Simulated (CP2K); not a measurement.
**GFN2-xTB run of GaH2O2F (SMILES [OH][Ga]([OH])[F])**

Aim: the energy difference between two shapes of GaH2O2F at GFN2-xTB, from 2 runs. 

Program for the calculation: CP2K 2026.2.

1 further run of the same task is left out (it didn't finish).

**1. The molecule**

The species is GaH2O2F (6 atoms), meant as a singlet with charge 0. As SMILES, `[OH][Ga]([OH])[F]`. The shape is that of a PBE0-D4/def2-TZVP optimisation. This is one conformer, not always the lowest.

Bond lengths: O1–Ga2 1.769 Å, Ga2–O3 1.762 Å, Ga2–F4 1.743 Å, O1–H5 0.960 Å, O3–H6 0.960 Å. Angles: O1–Ga2–O3 123.2°, O1–Ga2–F4 118.9°, O3–Ga2–F4 117.8°, Ga2–O1–H5 113.2°, Ga2–O3–H6 112.9°.

**2. Energy and forces at GFN2-xTB**

molecule.xyz

```xyz
6

O     -0.297200     1.351000    -0.574800
Ga    -0.068200    -0.342400    -0.117600
O      0.794400    -0.842300     1.335300
F     -0.722600    -1.588800    -1.144800
H     -0.788800     1.459000    -1.392800
H      1.124200    -0.100400     1.848500
```

qs.inp

```
&FORCE_EVAL
 METHOD QS
 &DFT
  CHARGE 0
  MULTIPLICITY 1
  &QS
   METHOD XTB
   EPS_DEFAULT 1.0E-10
   &XTB
    GFN_TYPE TBLITE
    &TBLITE
     METHOD GFN2
    &END TBLITE
    CHECK_ATOMIC_CHARGES F
   &END XTB
  &END QS
  &POISSON
   PERIODIC NONE
   POISSON_SOLVER ANALYTIC
  &END POISSON
  &SCF
   SCF_GUESS ATOMIC
   EPS_SCF 1.0E-07
   MAX_SCF 150
   ADDED_MOS 8
   &DIAGONALIZATION
    ALGORITHM STANDARD
   &END DIAGONALIZATION
   &MIXING
    METHOD DIRECT_P_MIXING
    ALPHA 0.4
   &END MIXING
   &SMEAR ON
    METHOD FERMI_DIRAC
    ELECTRONIC_TEMPERATURE [K] 300
   &END SMEAR
  &END SCF
  &PRINT
   &MOMENTS
    PERIODIC F
    REFERENCE COM
    MAX_MOMENT 1
   &END MOMENTS
   &MO ON
    ENERGIES T
    OCCUPATION_NUMBERS T
    NDIGITS 6
    &EACH
     QS_SCF 0
    &END EACH
    ADD_LAST NUMERIC
   &END MO
   &HIRSHFELD OFF
   &END HIRSHFELD
  &END PRINT
 &END DFT
 &SUBSYS
  &CELL
   ABC [angstrom] 17.9 19 19.2
   PERIODIC NONE
  &END CELL
  &TOPOLOGY
   COORD_FILE_NAME molecule.xyz
   COORD_FILE_FORMAT XYZ
   &CENTER_COORDINATES
   &END CENTER_COORDINATES
  &END TOPOLOGY
 &END SUBSYS
 &PRINT
  &FORCES ON
  &END FORCES
 &END PRINT
&END FORCE_EVAL

&GLOBAL
 PROJECT qs
 RUN_TYPE ENERGY_FORCE
 PRINT_LEVEL MEDIUM
&END GLOBAL
```

On the command line:

```bash
$ OMP_NUM_THREADS=1 cp2k.psmp qs.inp > qs.out
```

The log of the run (excerpt; [...] marks lines left out):

```text
CP2K| version string:                                       CP2K version 2026.2
[...]
 GLOBAL| Method name                                                        CP2K
[...]
 GLOBAL| Run type                                                   ENERGY_FORCE
[...]
                             - Atoms:                                          6
[...]
                             - Spherical basis functions:                     23
[...]
 Number of electrons:                                                         24
[...]
  *** SCF run converged in    16 steps ***
[...]
  Fermi energy:                                                -0.36726031925749
[...]
 TB_DIPOLE| Moment [Debye]          0.36790107       2.41564963       0.50269834
 TB_DIPOLE| Derivative [a.u.]       0.00000000       0.00000000       0.00000000
[...]
 ENERGY| Total FORCE_EVAL ( QS ) energy [hartree]            -15.196904492031194
 FORCES| Atomic forces [hartree/bohr]
 FORCES|   Atom     x               y               z               |f|
 FORCES|      1 -5.14712343E-04 -9.57306443E-03 -3.97624195E-04   9.59513399E-03
 FORCES|      2  3.95404427E-03  2.68450596E-03  6.43953622E-03   8.01926836E-03
 FORCES|      3 -4.33135444E-03  4.03183674E-03 -7.36803248E-03   9.45009214E-03
 FORCES|      4  8.85053025E-06  1.77995386E-03 -6.89676328E-05   1.78131148E-03
 FORCES|      5  8.11299916E-04  1.58273029E-03  1.25670580E-03   2.17774016E-03
 FORCES|      6  7.18720706E-05 -5.05962427E-04  1.38382292E-04   5.29446154E-04
 FORCES| Sum    -5.31259065E-17 -6.21247845E-17 -2.48824399E-17
 FORCES| Total atomic force                                       8.54458109E-17
[...]
```

It took 0.9 s on 1 thread of Intel Xeon 6975P-C (Granite Rapids), shared host; peak memory 0.19 GiB.

**3. The distorted shape at the same level**

molecule.xyz

```xyz
6

O     -0.266787     1.249261    -0.482714
Ga     0.000963    -0.398848    -0.052563
O      0.943416    -0.829836     1.225333
F     -0.813931    -1.557011    -1.185046
H     -0.838389     1.521644    -1.463163
H      1.135455    -0.033607     1.831284
```

mol.inp

```
&GLOBAL
   PROJECT mol
   RUN_TYPE ENERGY_FORCE
   PRINT_LEVEL MEDIUM
&END GLOBAL
&FORCE_EVAL
   METHOD QUICKSTEP
   &DFT
      # Quickstep
      &QS
         METHOD XTB
         EPS_DEFAULT 1.0E-10
         &XTB
            GFN_TYPE TBLITE
            &TBLITE
               METHOD GFN2
            &END TBLITE
            CHECK_ATOMIC_CHARGES F
         &END XTB
      &END QS
      # no periodic images
      &POISSON
         PERIODIC NONE
         POISSON_SOLVER ANALYTIC
      &END POISSON
      # SCF settings
      &SCF
         SCF_GUESS ATOMIC
         EPS_SCF 1.0E-07
         MAX_SCF 150
         ADDED_MOS 8
         &DIAGONALIZATION
            ALGORITHM STANDARD
         &END DIAGONALIZATION
         &MIXING
            METHOD DIRECT_P_MIXING
            ALPHA 0.4
         &END MIXING
         &SMEAR ON
            METHOD FERMI_DIRAC
            ELECTRONIC_TEMPERATURE [K] 300
         &END SMEAR
      &END SCF
      &PRINT
         &MOMENTS
            PERIODIC F
            REFERENCE COM
            MAX_MOMENT 1
         &END MOMENTS
         &MO ON
            ENERGIES T
            OCCUPATION_NUMBERS T
            NDIGITS 6
            &EACH
               QS_SCF 0
            &END EACH
            ADD_LAST NUMERIC
         &END MO
         &HIRSHFELD OFF
         &END HIRSHFELD
      &END PRINT
   &END DFT
   # structure
   &SUBSYS
      &CELL
         ABC 18 19.1 19.3
         PERIODIC NONE
      &END CELL
      &TOPOLOGY
         COORD_FILE_NAME molecule.xyz
         COORD_FILE_FORMAT XYZ
         &CENTER_COORDINATES
         &END CENTER_COORDINATES
      &END TOPOLOGY
   &END SUBSYS
   &PRINT
      &FORCES ON
      &END FORCES
   &END PRINT
&END FORCE_EVAL
```

On the command line:

```bash
$ OMP_NUM_THREADS=1 cp2k.psmp mol.inp > mol.out
```

The log of the run (excerpt; [...] marks lines left out):

```text
CP2K| version string:                                       CP2K version 2026.2
[...]
 GLOBAL| Method name                                                        CP2K
[...]
 GLOBAL| Run type                                                   ENERGY_FORCE
[...]
                             - Atoms:                                          6
[...]
                             - Spherical basis functions:                     23
[...]
 Number of electrons:                                                         24
[...]
  *** SCF run converged in    17 steps ***
[...]
  Fermi energy:                                                -0.35580951976849
[...]
 TB_DIPOLE| Moment [Debye]          0.33823317       2.95491211       0.75016839
 TB_DIPOLE| Derivative [a.u.]       0.00000000       0.00000000       0.00000000
[...]
 ENERGY| Total FORCE_EVAL ( QS ) energy [hartree]            -15.168790877269043
 FORCES| Atomic forces [hartree/bohr]
 FORCES|   Atom     x               y               z               |f|
 FORCES|      1 -4.15995384E-02  2.66449689E-02 -7.14924043E-02   8.69001716E-02
 FORCES|      2 -2.64446338E-02 -1.53492891E-03 -3.86732528E-02   4.68753148E-02
 FORCES|      3  2.49620104E-02  2.24841192E-02  5.07628193E-02   6.08728298E-02
 FORCES|      4  6.57175893E-03  7.35866975E-03  8.86540830E-03   1.32639926E-02
 FORCES|      5  4.21644503E-02 -2.34392264E-02  7.33956721E-02   8.78303074E-02
 FORCES|      6 -5.65404748E-03 -3.15136025E-02 -2.28582427E-02   3.93392254E-02
 FORCES| Sum     3.98986399E-17 -8.32667268E-17  5.55111512E-17
 FORCES| Total atomic force                                       1.07734568E-16
[...]
```

It took 0.97 s on 1 thread of Intel Xeon 6975P-C (Granite Rapids), shared host; peak memory 0.18 GiB.

**4. Outcome**

At GFN2-xTB:

```
                                                  quantity         value
                                 first shape: total energy  -15.19690 Eh
    first shape: dipole moment (from atomic charges alone)        2.49 D
                                  first shape: HOMO energy     -13.56 eV
                                  first shape: LUMO energy      -9.10 eV
                                first shape: HOMO–LUMO gap       4.47 eV
                     first shape: largest force on an atom    0.493 eV/Å
                             distorted shape: total energy  -15.16879 Eh
distorted shape: dipole moment (from atomic charges alone)        3.07 D
                              distorted shape: HOMO energy     -13.19 eV
                              distorted shape: LUMO energy      -8.79 eV
                            distorted shape: HOMO–LUMO gap       4.40 eV
                 distorted shape: largest force on an atom    4.516 eV/Å
                    energy change with the atoms displaced      0.765 eV
```

In words: With the atoms displaced the energy rises by 0.77 eV (17.6 kcal/mol). The first shape isn't relaxed at this level, so the change isn't measured from a minimum. The largest force (first shape) is 0.49 eV/Å: the shape isn't a stationary point for this species at this level. The dipole (first shape) comes from point charges on the atoms alone, without atomic dipoles, so it is partial. The dipole (distorted shape) comes from point charges on the atoms alone, without atomic dipoles, so it is partial.
